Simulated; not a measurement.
# WF2: energy against volume, part 2 of 2

Aim, for WF2: follow energy and moments against volume.

DFT PBEsol, scalar-relativistic, plane waves, PAW. Earlier steps stand in the parts before.

## 4. V/V0 = 1.2, start: large parallel starting moments

The input, input.yaml:

```yaml
crystal:
  lattice:
    - [0.0, 2.7370350395, 2.7370350395]
    - [2.7370350395, 0.0, 2.7370350395]
    - [2.7370350395, 2.7370350395, 0.0]
  atoms:
    - { symbol: W, position: [0.0, 0.0, 0.0], spin: 2.5 }
    - { symbol: F, position: [0.25, 0.25, 0.25] }
    - { symbol: F, position: [0.75, 0.75, 0.75] }
basis:
  ecutwfc: 420
kpoints:
  mp_grid: { grid: [14, 14, 14] }
hamiltonian:
  xc: pbesol
scf:
  occupations: { method: gaussian, width: 0.1 }
  lower_state_search: "off"
output:
  forces: true
  stress: true
  eigenvalues: true
  populations: true
magnetization:
  spin_polarized: true
```

Command:

```bash
dft run input.yaml --threads 1 --pin off --max-ram 2560MiB --backend cpu --events-out ev --progress --plain --runs-dir out
```

Output:

```text
Warning: RAYON_NUM_THREADS=1 ignored (pool sized by the plan → 1); use --threads N
Engine: dft, x86_64-unknown-linux-gnu
Pseudopotentials: kind: paw
Pseudopotential: W, paw, valence charge 14, recommended cutoff 420 eV (normal), W.paw
Pseudopotential: F, paw, valence charge 7, recommended cutoff 420 eV (normal), F.paw
Functional definition: PBEsol
  exchange = pbesol_x
  correlation = pbesol_c
Crystal: 3 atoms, lattice volume = 41.008 Å³
Basis set: ecut = 420 eV, 821 PW (Γ), exchange–correlation on 54×54×54 points (8 copies of the dense FFT grid, shifted against one another)
Bands: 20, of which v1, the nominal top of the filled ones, is band 14 counted from 1 (13 counted from 0)
Symmetry: 48 space group operations
Space group: Fm-3m (ITA 225), of the structure as read, at distance tolerance 3.4e-5 Å
Magnetic group: BNS 225.116 (UNI 1618), of the structure as read, at distance tolerance 3.4e-5 Å
k-points: 104 of 2744
Non-local potential: W, projectors of the file, l = 0: 3, l = 1: 2, l = 2: 2, l = 3: 1
Non-local potential: F, projectors of the file, l = 0: 2, l = 1: 2, l = 2: 1
PAW form: soft (Blöchl's): semilocal exchange-correlation on the pseudo side does not see the compensation charge
PAW frozen core: W, regenerated for the run's functional, and the local potential with it (the file was generated under x = pbe(κ = 0.804, μ = 0.2195149727645171), c = pbe(β = 0.06672455060314922))
PAW frozen core: F, regenerated for the run's functional, and the local potential with it (the file was generated under x = pbe(κ = 0.804, μ = 0.2195149727645171), c = pbe(β = 0.06672455060314922))
PAW one-centre angular grid: W, 590 points (default); XC on 64 Gauss nodes
PAW one-centre angular grid: F, 110 points (default); XC on 64 Gauss nodes
Initial density: superposition of atomic densities (chi_scale 0.1, normalization cell, long waves kept (reshape's long-wave potential 0.00 eV rms))
Starting moments: Σ|m| = 2.5 μB on 1 of 3 sites
Initial wavefunctions: pseudopotential atomic-orbital guess
Functional: x = pbesol(κ = 0.804, μ = 0.12345679012345678), c = pbesol(β = 0.046)
SCF iter   1: F=—  HF=-11854.896560 eV  |F-HF|=—  |Δ(HF+E_count)|=         —  Δρ=1.14e-1 (↑8.96e-2 ↓1.14e-1)  dr2=1.37e1  dr2_m=7.22e-1  M=1.694 μB ∫|m|=1.785 μB  β_m=0.30  ethr=3.10e-3  ⟨swp⟩=5.3  Hψ=20156  notcnv=0
preconditioner: auto → Kerker (q_TF=auto, 2.560 Å⁻¹)  [metal: Δε(μ)=0.004 eV  Ē_g=12.229 eV  σ=0.100 eV  W_gap=0.02  n_scr=14 (ndim 8)  ℏωp=25.9 eV  f_vac=0.024  D(μ)=5.46/eV (n_scr^D=64)]
spin=Collinear: Kerker preconditioning applied to the charge; magnetization (m = ρ↑ − ρ↓) channel mixes plain (no charge-response kernel on spin).
SCF iter   2: F=—  HF=-11852.639305 eV  |F-HF|=—  |Δ(HF+E_count)|=    2.26e0  Δρ=4.92e-2 (↑3.30e-2 ↓4.92e-2)  dr2=1.69e0  dr2_m=3.08e-1  M=2.020 μB ∫|m|=2.033 μB  β_m=0.30  ethr=3.10e-3  ⟨swp⟩=2.7  Hψ=9098  notcnv=0  defer=233
SCF iter   3: F=—  HF=-11852.388227 eV  |F-HF|=—  |Δ(HF+E_count)|=   2.51e-1  Δρ=2.78e-2 (↑2.37e-2 ↓2.78e-2)  dr2=3.44e-1  dr2_m=1.55e-1  M=2.202 μB ∫|m|=2.205 μB  β_m=0.30  ethr=3.10e-3  ⟨swp⟩=2.2  Hψ=6796  notcnv=0  defer=195
SCF iter   4: F=—  HF=-11852.347129 eV  |F-HF|=—  |Δ(HF+E_count)|=   4.11e-2  Δρ=1.83e-2 (↑1.83e-2 ↓1.38e-2)  dr2=1.90e-2  dr2_m=9.20e-2  M=2.281 μB ∫|m|=2.284 μB  β_m=1.00  ethr=1.23e-3  ⟨swp⟩=2.7  Hψ=8098  notcnv=0  defer=190
SCF iter   5: F=—  HF=-11852.420035 eV  |F-HF|=—  |Δ(HF+E_count)|=   7.29e-2  Δρ=8.02e-3 (↑7.56e-3 ↓8.02e-3)  dr2=5.78e-3  dr2_m=1.84e-2  M=2.594 μB ∫|m|=2.597 μB  β_m=1.00  ethr=6.79e-5  ⟨swp⟩=2.0  Hψ=8150  notcnv=0  defer=188
SCF iter   6: F=—  HF=-11852.450921 eV  |F-HF|=—  |Δ(HF+E_count)|=   3.09e-2  Δρ=8.03e-3 (↑8.03e-3 ↓7.54e-3)  dr2=1.09e-2  dr2_m=1.47e-2  M=2.863 μB ∫|m|=2.866 μB  β_m=1.00  ethr=2.06e-5  ⟨swp⟩=2.1  Hψ=6681  notcnv=0  defer=186
SCF iter   7: F=—  HF=-11852.469236 eV  |F-HF|=—  |Δ(HF+E_count)|=   1.83e-2  Δρ=6.43e-3 (↑5.59e-3 ↓6.43e-3)  dr2=9.36e-3  dr2_m=7.78e-3  M=3.070 μB ∫|m|=3.073 μB  β_m=1.00  ethr=2.06e-5  ⟨swp⟩=2.1  Hψ=6839  notcnv=0  defer=177
SCF iter   8: F=—  HF=-11852.482354 eV  |F-HF|=—  |Δ(HF+E_count)|=   1.31e-2  Δρ=5.13e-3 (↑5.13e-3 ↓3.69e-3)  dr2=4.72e-3  dr2_m=6.77e-3  M=3.249 μB ∫|m|=3.251 μB  β_m=1.00  ethr=2.06e-5  ⟨swp⟩=2.1  Hψ=6896  notcnv=0  defer=175
SCF iter   9: F=—  HF=-11852.493166 eV  |F-HF|=—  |Δ(HF+E_count)|=   1.08e-2  Δρ=5.52e-3 (↑5.52e-3 ↓4.07e-3)  dr2=9.51e-3  dr2_m=4.83e-3  M=3.404 μB ∫|m|=3.405 μB  β_m=1.00  ethr=1.69e-5  ⟨swp⟩=1.9  Hψ=5725  notcnv=0  defer=162
SCF iter  10: F=—  HF=-11852.499614 eV  |F-HF|=—  |Δ(HF+E_count)|=   6.45e-3  Δρ=3.54e-3 (↑3.54e-3 ↓3.46e-3)  dr2=3.01e-3  dr2_m=2.33e-3  M=3.524 μB ∫|m|=3.525 μB  β_m=1.00  ethr=1.69e-5  ⟨swp⟩=2.1  Hψ=6354  notcnv=0  defer=162
SCF iter  11: F=—  HF=-11852.505565 eV  |F-HF|=—  |Δ(HF+E_count)|=   5.95e-3  Δρ=2.63e-3 (↑2.63e-3 ↓2.27e-3)  dr2=5.75e-4  dr2_m=2.04e-3  M=3.632 μB ∫|m|=3.633 μB  β_m=0.30  ethr=1.07e-5  ⟨swp⟩=2.6  Hψ=7209  notcnv=0  defer=170
Mixer restart at iter 11: flushing history
spin-set hold released at iteration 11 (site moments contracting): the magnetisation degrees of freedom join the quasi-Newton model from the next iteration; the mixer history was flushed
SCF iter  12: F=—  HF=-11852.508528 eV  |F-HF|=—  |Δ(HF+E_count)|=   2.96e-3  Δρ=2.71e-3 (↑2.71e-3 ↓2.28e-3)  dr2=8.07e-4  dr2_m=2.05e-3  M=3.665 μB ∫|m|=3.665 μB  β_m=0.40  ethr=2.05e-6  ⟨swp⟩=1.2  Hψ=4351  notcnv=0  defer=166
SCF iter  13: F=—  HF=-11852.514865 eV  |F-HF|=—  |Δ(HF+E_count)|=   6.34e-3  Δρ=2.03e-3 (↑2.03e-3 ↓1.61e-3)  dr2=1.02e-3  dr2_m=9.56e-4  M=3.772 μB ∫|m|=3.772 μB  β_m=0.82  ethr=2.05e-6  ⟨swp⟩=2.0  Hψ=6945  notcnv=0  defer=166
SCF iter  14: F=—  HF=-11852.517321 eV  |F-HF|=—  |Δ(HF+E_count)|=   2.46e-3  Δρ=4.96e-4 (↑4.96e-4 ↓4.16e-4)  dr2=1.49e-4  dr2_m=4.04e-5  M=3.862 μB ∫|m|=3.863 μB  β_m=0.91  ethr=2.05e-6  ⟨swp⟩=2.1  Hψ=7316  notcnv=0  defer=166
SCF iter  15: F=—  HF=-11852.517378 eV  |F-HF|=—  |Δ(HF+E_count)|=   5.74e-5  Δρ=2.67e-4 (↑2.67e-4 ↓2.53e-4)  dr2=9.67e-5  dr2_m=3.47e-6  M=3.855 μB ∫|m|=3.855 μB  β_m=0.88  ethr=5.32e-7  ⟨swp⟩=2.2  Hψ=6184  notcnv=0  defer=166
SCF iter  16: F=—  HF=-11852.517404 eV  |F-HF|=—  |Δ(HF+E_count)|=   2.58e-5  Δρ=1.34e-4 (↑1.34e-4 ↓1.31e-4)  dr2=2.09e-5  dr2_m=1.90e-6  M=3.857 μB ∫|m|=3.858 μB  β_m=0.88  ethr=3.45e-7  ⟨swp⟩=2.0  Hψ=5425  notcnv=0  defer=174
SCF iter  17: F=—  HF=-11852.517413 eV  |F-HF|=—  |Δ(HF+E_count)|=   9.42e-6  Δρ=4.90e-5 (↑4.90e-5 ↓4.64e-5)  dr2=8.49e-7  dr2_m=5.04e-7  M=3.861 μB ∫|m|=3.862 μB  β_m=0.94  ethr=7.48e-8  ⟨swp⟩=2.5  Hψ=6080  notcnv=0  defer=177
iter 18 did not close the SCF: its close was put off for a magnetic moment that had not settled (scf_convergence_deferred on its scf_iter line)
SCF iter  18: F=-11852.517416 eV  HF=-11852.517416 eV  |F-HF|=8.81e-8  |Δ(HF+E_count)|=   2.40e-6  Δρ=1.48e-5 (↑1.48e-5 ↓1.30e-5)  dr2=4.38e-8  dr2_m=5.89e-8  M=3.860 μB ∫|m|=3.860 μB  β_m=0.97  ethr=3.57e-10  ⟨swp⟩=6.2  Hψ=18699  notcnv=0
SCF iter  19: F=-11852.517416 eV  HF=-11852.517416 eV  |F-HF|=3.17e-9  |Δ(HF+E_count)|=   1.25e-7  Δρ=1.14e-6 (↑1.14e-6 ↓9.74e-7)  dr2=7.89e-10  dr2_m=1.32e-10  M=3.860 μB ∫|m|=3.860 μB  ethr=1.56e-10  ⟨swp⟩=2.5  Hψ=15142  notcnv=0
SCF 1 converged in 19 iterations: F = -11852.517416 eV  dr2 = 7.89e-10
SCF converged after 19 iterations
Magnetization: 3.8599 μB (15.9299 up, 12.0701 down)
Absolute magnetization: 3.8604 μB (∫|ρ↑−ρ↓|, with the PAW one-centre terms)
Spin contamination: 0.0115 ħ² per cell (⟨S²⟩ above its minimum at these occupations)
Per-site moments (μB) at R_I (Å): [(2.278105400476736, 0.977766023542747), (0.10403460367798524, 0.977766023542747), (0.10403460367798527, 0.977766023542747)]
Free energy (F): -11852.517416 eV
Harris-Foulkes:  -11852.517416 eV  (|F-HF|=3.17e-9)
Internal energy: -11852.502728 eV  (E = F + TS)
E sigma→0 (E₀):  -11852.510072 eV
Entropy (-TS):   -0.014688 eV (-4.896 meV/atom)
Fermi energy:    12.269846 eV
--- Per-component energies (eV) ---
  E_band       = -255.419211
  E_kinetic    = 862.057113
  E_local      = -2024.246142  (includes V_loc(G=0)·N_el)
  E_nonlocal   = 154.850905
  E_hartree    = 724.586921
  E_xc         = -418.788696
  E_vxc        = -436.831974  (∫ρ·V_xc dr)
  E_paw        = -8824.445049  (= ΣΔE_a)
  E_vpaw       = -260.426927  (= ΣTr[D̂ρ^β])
  E_aug_tail   = 0.004003  (compensation charges beyond the density's cutoff)
  E_ewald      = -2326.828460
  E_core_change = 0.306677  (= ΣΔE_core)
  E_smearing   = -0.014688  (= −TS)
  E_closure    = 0.000000  (closes the sum)
  Σ components = -11852.517416   (vs F -11852.517416, Δ=0.00e0)
--- Forces (eV/Å), atoms counted from 1 ---
  atom   1  W     -0.00000000    -0.00000000    -0.00000000
  atom   2  F      0.00000000    -0.00000000     0.00000000
  atom   3  F      0.00000000     0.00000000    -0.00000000
  max |Σ_I F_I| component: 2.89e-18 eV/Å
--- Stress (GPa, compression-positive) ---
       -0.332866       0.000000       0.000000
       -0.000000      -0.332866       0.000000
       -0.000000       0.000000      -0.332866
  P = ⅓ Tr σ = -0.3329 GPa (-3.329 kbar)
--- Band table (eV; the first three rows and the last of 208) ---
  k-point 0 ↑: bands = ["-63.6484", "-28.1115", "-28.1115", "-28.1115", "-14.7250", "-13.7405", "2.5090", "2.5090", "2.5090", "4.9115", "4.9115", "4.9115", "9.4709", "10.0588", "10.0588", "13.0360", "13.0360", "13.0360", "20.1152", "20.1152"]
  k-point 1 ↑: bands = ["-63.6483", "-28.1149", "-28.1119", "-28.1119", "-14.7053", "-13.7542", "2.5377", "2.5377", "2.5666", "4.7904", "4.8743", "4.8743", "9.6656", "10.0836", "10.0836", "12.9514", "13.0102", "13.0102", "19.6965", "20.2183"]
  k-point 2 ↑: bands = ["-63.6481", "-28.1244", "-28.1130", "-28.1130", "-14.6491", "-13.7928", "2.6180", "2.6180", "2.7270", "4.4936", "4.7735", "4.7735", "10.1480", "10.1480", "10.1711", "12.7288", "12.9382", "12.9382", "18.8282", "20.5157"]
  k-point 103 ↓: bands = ["-62.2345", "-26.2615", "-26.2483", "-26.2253", "-13.9892", "-13.9725", "2.6595", "3.0551", "4.0143", "4.3171", "4.9474", "5.3086", "12.5441", "13.2514", "13.3909", "13.5277", "14.3484", "17.5777", "19.8582", "19.9360"]
--- Löwdin populations: 3 sites ---
  site symbol       q [e]    m [muB]
     0      W     12.9280     3.6700
     1      F      7.4837     0.0717
     2      F      7.4837     0.0717
  spilling = 0.003736 (of n_electrons = 28.000000)
```

Run time: 12 s. Hardware: 1 thread of Intel Xeon Platinum 8488C (Sapphire Rapids), shared host; peak memory 0.46 GiB.

This run gives -3950.8367 eV/atom at zero smearing, pressure -0.33 GPa and no gap on the mesh. Site moments in spheres: W +2.28, F +0.10 (×2) μB; cell moment 3.86 μB.

## 5. V/V0 = 1.3, start: large parallel starting moments

input.yaml, as its differences from that of step 4:

```diff
@@ -2,5 +2,5 @@
   lattice:
-    - [0.0, 2.7370350395, 2.7370350395]
-    - [2.7370350395, 0.0, 2.7370350395]
-    - [2.7370350395, 2.7370350395, 0.0]
+    - [0.0, 2.8110445343, 2.8110445343]
+    - [2.8110445343, 0.0, 2.8110445343]
+    - [2.8110445343, 2.8110445343, 0.0]
   atoms:
```

Command:

```bash
dft run input.yaml --threads 1 --pin off --max-ram 2560MiB --backend cpu --events-out ev --progress --plain --runs-dir out
```

Output:

```text
Warning: RAYON_NUM_THREADS=1 ignored (pool sized by the plan → 1); use --threads N
Engine: dft, x86_64-unknown-linux-gnu
Pseudopotentials: kind: paw
Pseudopotential: W, paw, valence charge 14, recommended cutoff 420 eV (normal), W.paw
Pseudopotential: F, paw, valence charge 7, recommended cutoff 420 eV (normal), F.paw
Functional definition: PBEsol
  exchange = pbesol_x
  correlation = pbesol_c
Crystal: 3 atoms, lattice volume = 44.426 Å³
Basis set: ecut = 420 eV, 893 PW (Γ), exchange–correlation on 54×54×54 points (8 copies of the dense FFT grid, shifted against one another)
Bands: 20, of which v1, the nominal top of the filled ones, is band 14 counted from 1 (13 counted from 0)
Symmetry: 48 space group operations
Space group: Fm-3m (ITA 225), of the structure as read, at distance tolerance 3.5e-5 Å
Magnetic group: BNS 225.116 (UNI 1618), of the structure as read, at distance tolerance 3.5e-5 Å
k-points: 104 of 2744
Non-local potential: W, projectors of the file, l = 0: 3, l = 1: 2, l = 2: 2, l = 3: 1
Non-local potential: F, projectors of the file, l = 0: 2, l = 1: 2, l = 2: 1
PAW form: soft (Blöchl's): semilocal exchange-correlation on the pseudo side does not see the compensation charge
PAW frozen core: W, regenerated for the run's functional, and the local potential with it (the file was generated under x = pbe(κ = 0.804, μ = 0.2195149727645171), c = pbe(β = 0.06672455060314922))
PAW frozen core: F, regenerated for the run's functional, and the local potential with it (the file was generated under x = pbe(κ = 0.804, μ = 0.2195149727645171), c = pbe(β = 0.06672455060314922))
PAW one-centre angular grid: W, 590 points (default); XC on 64 Gauss nodes
PAW one-centre angular grid: F, 110 points (default); XC on 64 Gauss nodes
Initial density: superposition of atomic densities (chi_scale 0.1, normalization cell, long waves kept (reshape's long-wave potential 0.00 eV rms))
Starting moments: Σ|m| = 2.5 μB on 1 of 3 sites
Initial wavefunctions: pseudopotential atomic-orbital guess
Functional: x = pbesol(κ = 0.804, μ = 0.12345679012345678), c = pbesol(β = 0.046)
SCF iter   1: F=—  HF=-11854.551419 eV  |F-HF|=—  |Δ(HF+E_count)|=         —  Δρ=1.08e-1 (↑8.82e-2 ↓1.08e-1)  dr2=1.44e1  dr2_m=6.08e-1  M=1.970 μB ∫|m|=2.040 μB  β_m=0.30  ethr=3.10e-3  ⟨swp⟩=5.4  Hψ=20127  notcnv=0
preconditioner: auto → Kerker (q_TF=auto, 2.526 Å⁻¹)  [metal: Δε(μ)=0.004 eV  Ē_g=11.530 eV  σ=0.100 eV  W_gap=0.02  n_scr=14 (ndim 8)  ℏωp=24.9 eV  f_vac=0.035  D(μ)=6.80/eV (n_scr^D=112)]
spin=Collinear: Kerker preconditioning applied to the charge; magnetization (m = ρ↑ − ρ↓) channel mixes plain (no charge-response kernel on spin).
SCF iter   2: F=—  HF=-11852.274531 eV  |F-HF|=—  |Δ(HF+E_count)|=    2.28e0  Δρ=3.99e-2 (↑3.14e-2 ↓3.99e-2)  dr2=1.36e0  dr2_m=2.62e-1  M=2.553 μB ∫|m|=2.554 μB  β_m=1.00  ethr=3.10e-3  ⟨swp⟩=2.9  Hψ=9156  notcnv=0  defer=214
SCF iter   3: F=—  HF=-11852.283624 eV  |F-HF|=—  |Δ(HF+E_count)|=   9.09e-3  Δρ=2.66e-2 (↑2.66e-2 ↓1.19e-2)  dr2=3.32e-1  dr2_m=1.07e-1  M=3.228 μB ∫|m|=3.228 μB  β_m=1.00  ethr=3.10e-3  ⟨swp⟩=2.2  Hψ=7255  notcnv=0  defer=175
SCF iter   4: F=—  HF=-11852.343765 eV  |F-HF|=—  |Δ(HF+E_count)|=   6.01e-2  Δρ=1.42e-2 (↑1.42e-2 ↓1.13e-2)  dr2=4.39e-2  dr2_m=5.27e-2  M=3.789 μB ∫|m|=3.789 μB  β_m=1.00  ethr=1.18e-3  ⟨swp⟩=3.0  Hψ=8280  notcnv=0  defer=187
SCF iter   5: F=—  HF=-11852.409883 eV  |F-HF|=—  |Δ(HF+E_count)|=   6.61e-2  Δρ=5.42e-3 (↑5.42e-3 ↓4.27e-3)  dr2=1.55e-2  dr2_m=2.77e-3  M=3.904 μB ∫|m|=3.905 μB  β_m=1.00  ethr=1.57e-4  ⟨swp⟩=2.6  Hψ=8094  notcnv=0  defer=166
SCF iter   6: F=—  HF=-11852.421095 eV  |F-HF|=—  |Δ(HF+E_count)|=   1.12e-2  Δρ=1.84e-3 (↑1.84e-3 ↓1.31e-3)  dr2=2.10e-3  dr2_m=1.29e-4  M=3.912 μB ∫|m|=3.913 μB  β_m=0.30  ethr=5.54e-5  ⟨swp⟩=1.9  Hψ=4991  notcnv=0  defer=167
Mixer restart at iter 6: flushing history
spin-set hold released at iteration 6 (site moments contracting): the magnetisation degrees of freedom join the quasi-Newton model from the next iteration; the mixer history was flushed
SCF iter   7: F=—  HF=-11852.424523 eV  |F-HF|=—  |Δ(HF+E_count)|=   3.43e-3  Δρ=1.28e-3 (↑1.28e-3 ↓1.00e-3)  dr2=1.42e-3  dr2_m=6.13e-5  M=3.913 μB ∫|m|=3.915 μB  β_m=0.65  ethr=7.50e-6  ⟨swp⟩=1.0  Hψ=4001  notcnv=0  defer=167
SCF iter   8: F=—  HF=-11852.428500 eV  |F-HF|=—  |Δ(HF+E_count)|=   3.98e-3  Δρ=4.05e-4 (↑4.05e-4 ↓3.81e-4)  dr2=4.10e-4  dr2_m=3.32e-6  M=3.918 μB ∫|m|=3.921 μB  β_m=0.77  ethr=5.07e-6  ⟨swp⟩=2.3  Hψ=6241  notcnv=0  defer=167
SCF iter   9: F=—  HF=-11852.428650 eV  |F-HF|=—  |Δ(HF+E_count)|=   1.50e-4  Δρ=2.47e-4 (↑2.47e-4 ↓2.44e-4)  dr2=1.62e-4  dr2_m=4.78e-7  M=3.918 μB ∫|m|=3.921 μB  β_m=0.89  ethr=1.46e-6  ⟨swp⟩=2.0  Hψ=5322  notcnv=0  defer=167
SCF iter  10: F=—  HF=-11852.428746 eV  |F-HF|=—  |Δ(HF+E_count)|=   9.64e-5  Δρ=6.09e-5 (↑6.09e-5 ↓4.23e-5)  dr2=4.13e-6  dr2_m=3.86e-7  M=3.919 μB ∫|m|=3.921 μB  β_m=0.94  ethr=5.77e-7  ⟨swp⟩=2.1  Hψ=5373  notcnv=0  defer=167
SCF iter  11: F=—  HF=-11852.428761 eV  |F-HF|=—  |Δ(HF+E_count)|=   1.43e-5  Δρ=1.06e-5 (↑1.06e-5 ↓1.04e-5)  dr2=9.69e-8  dr2_m=9.64e-9  M=3.919 μB ∫|m|=3.921 μB  β_m=0.97  ethr=3.57e-10  ⟨swp⟩=6.5  Hψ=21681  notcnv=0
SCF iter  12: F=-11852.428761 eV  HF=-11852.428761 eV  |F-HF|=1.79e-8  |Δ(HF+E_count)|=   2.41e-7  Δρ=3.28e-6 (↑2.31e-6 ↓3.28e-6)  dr2=1.04e-8  dr2_m=5.21e-10  M=3.919 μB ∫|m|=3.921 μB  ethr=3.46e-10  ⟨swp⟩=2.6  Hψ=14726  notcnv=0
SCF 1 converged in 12 iterations: F = -11852.428761 eV  dr2 = 1.04e-8
SCF converged after 12 iterations
Magnetization: 3.9189 μB (15.9594 up, 12.0406 down)
Absolute magnetization: 3.9211 μB (∫|ρ↑−ρ↓|, with the PAW one-centre terms)
Spin contamination: 0.0136 ħ² per cell (⟨S²⟩ above its minimum at these occupations)
Per-site moments (μB) at R_I (Å): [(2.4073264987179295, 1.0042048408726938), (0.08986122025460316, 1.0042048408726938), (0.08986122025460348, 1.0042048408726938)]
Free energy (F): -11852.428761 eV
Harris-Foulkes:  -11852.428761 eV  (|F-HF|=1.79e-8)
Internal energy: -11852.414232 eV  (E = F + TS)
E sigma→0 (E₀):  -11852.421497 eV
Entropy (-TS):   -0.014528 eV (-4.843 meV/atom)
Fermi energy:    10.731957 eV
--- Per-component energies (eV) ---
  E_band       = -284.380045
  E_kinetic    = 858.549279
  E_local      = -2115.031360  (includes V_loc(G=0)·N_el)
  E_nonlocal   = 154.666108
  E_hartree    = 756.330838
  E_xc         = -417.590220
  E_vxc        = -435.226278  (∫ρ·V_xc dr)
  E_paw        = -8824.081955  (= ΣΔE_a)
  E_vpaw       = -260.005503  (= ΣTr[D̂ρ^β])
  E_aug_tail   = 0.003860  (compensation charges beyond the density's cutoff)
  E_ewald      = -2265.567460
  E_core_change = 0.306677  (= ΣΔE_core)
  E_smearing   = -0.014528  (= −TS)
  E_closure    = -0.000000  (closes the sum)
  Σ components = -11852.428761   (vs F -11852.428761, Δ=0.00e0)
--- Forces (eV/Å), atoms counted from 1 ---
  atom   1  W     -0.00000000     0.00000000    -0.00000000
  atom   2  F     -0.00000000    -0.00000000     0.00000000
  atom   3  F      0.00000000     0.00000000    -0.00000000
  max |Σ_I F_I| component: 3.47e-18 eV/Å
--- Stress (GPa, compression-positive) ---
       -7.677309       0.000000       0.000000
        0.000000      -7.677309       0.000000
       -0.000000       0.000000      -7.677309
  P = ⅓ Tr σ = -7.6773 GPa (-76.773 kbar)
--- Band table (eV; the first three rows and the last of 208) ---
  k-point 0 ↑: bands = ["-65.0252", "-29.4699", "-29.4699", "-29.4699", "-15.4044", "-14.5949", "1.8784", "1.8784", "1.8784", "4.0186", "4.0186", "4.0186", "8.0629", "8.7876", "8.7876", "11.3877", "11.3877", "11.3877", "18.5261", "18.5261"]
  k-point 1 ↑: bands = ["-65.0251", "-29.4720", "-29.4701", "-29.4701", "-15.3887", "-14.6058", "1.9035", "1.9035", "1.9278", "3.9038", "3.9866", "3.9866", "8.2498", "8.8083", "8.8083", "11.3127", "11.3654", "11.3654", "18.1149", "18.6162"]
  k-point 2 ↑: bands = ["-65.0250", "-29.4781", "-29.4709", "-29.4709", "-15.3443", "-14.6368", "1.9753", "1.9753", "2.0667", "3.6224", "3.8973", "3.8973", "8.7334", "8.8621", "8.8621", "11.1156", "11.3040", "11.3040", "17.2682", "18.8749"]
  k-point 103 ↓: bands = ["-63.5895", "-27.5664", "-27.5580", "-27.5435", "-14.8164", "-14.7961", "1.9810", "2.3457", "3.2036", "3.4826", "4.0610", "4.3731", "11.3472", "11.8658", "12.0918", "12.1213", "12.8727", "15.6822", "18.1516", "18.2915"]
--- Löwdin populations: 3 sites ---
  site symbol       q [e]    m [muB]
     0      W     12.8905     3.7607
     1      F      7.5029     0.0574
     2      F      7.5029     0.0574
  spilling = 0.003700 (of n_electrons = 28.000000)
```

Wall time 9.8 s (1 thread of Intel Xeon Platinum 8488C (Sapphire Rapids), shared host); peak memory 0.47 GiB.

This run gives -3950.8072 eV/atom at zero smearing, pressure -7.68 GPa and no gap on the mesh. Site moments in spheres: W +2.41, F +0.09 (×2) μB; cell moment 3.92 μB.

## 6. What the volume changes

The cell is scaled evenly at fixed fractional positions; V0 is the volume of the base cell. Start: large parallel starting moments. The moments by site are integrated in spheres around the atoms, sized by the neighbour distance.

```tsv
V/V0	energy above the lowest (meV/atom)	pressure (GPa)	cell moment (μB)	site moments (μB)
1.06	0.00	-8.0	0.00	none over 0.05
1.12	26.8	-4.2	2.27	W +1.36
1.20	35.8	-0.3	3.86	W +2.28, F +0.10 (×2)
1.30	65.3	-7.7	3.92	W +2.41, F +0.09 (×2)
```

## 7. What came out

This closing draws on all 2 parts.

| quantity | value |
| --- | --- |
| lowest point, start “large parallel starting moments” | V/V0 = 1.06 |

**Reading.** For the start “large parallel starting moments” the lowest point lies at V/V0 = 1.06, the smallest volume tried; all points are expanded cells, and the minimum lies below them. Spin-orbit coupling is left out for W.
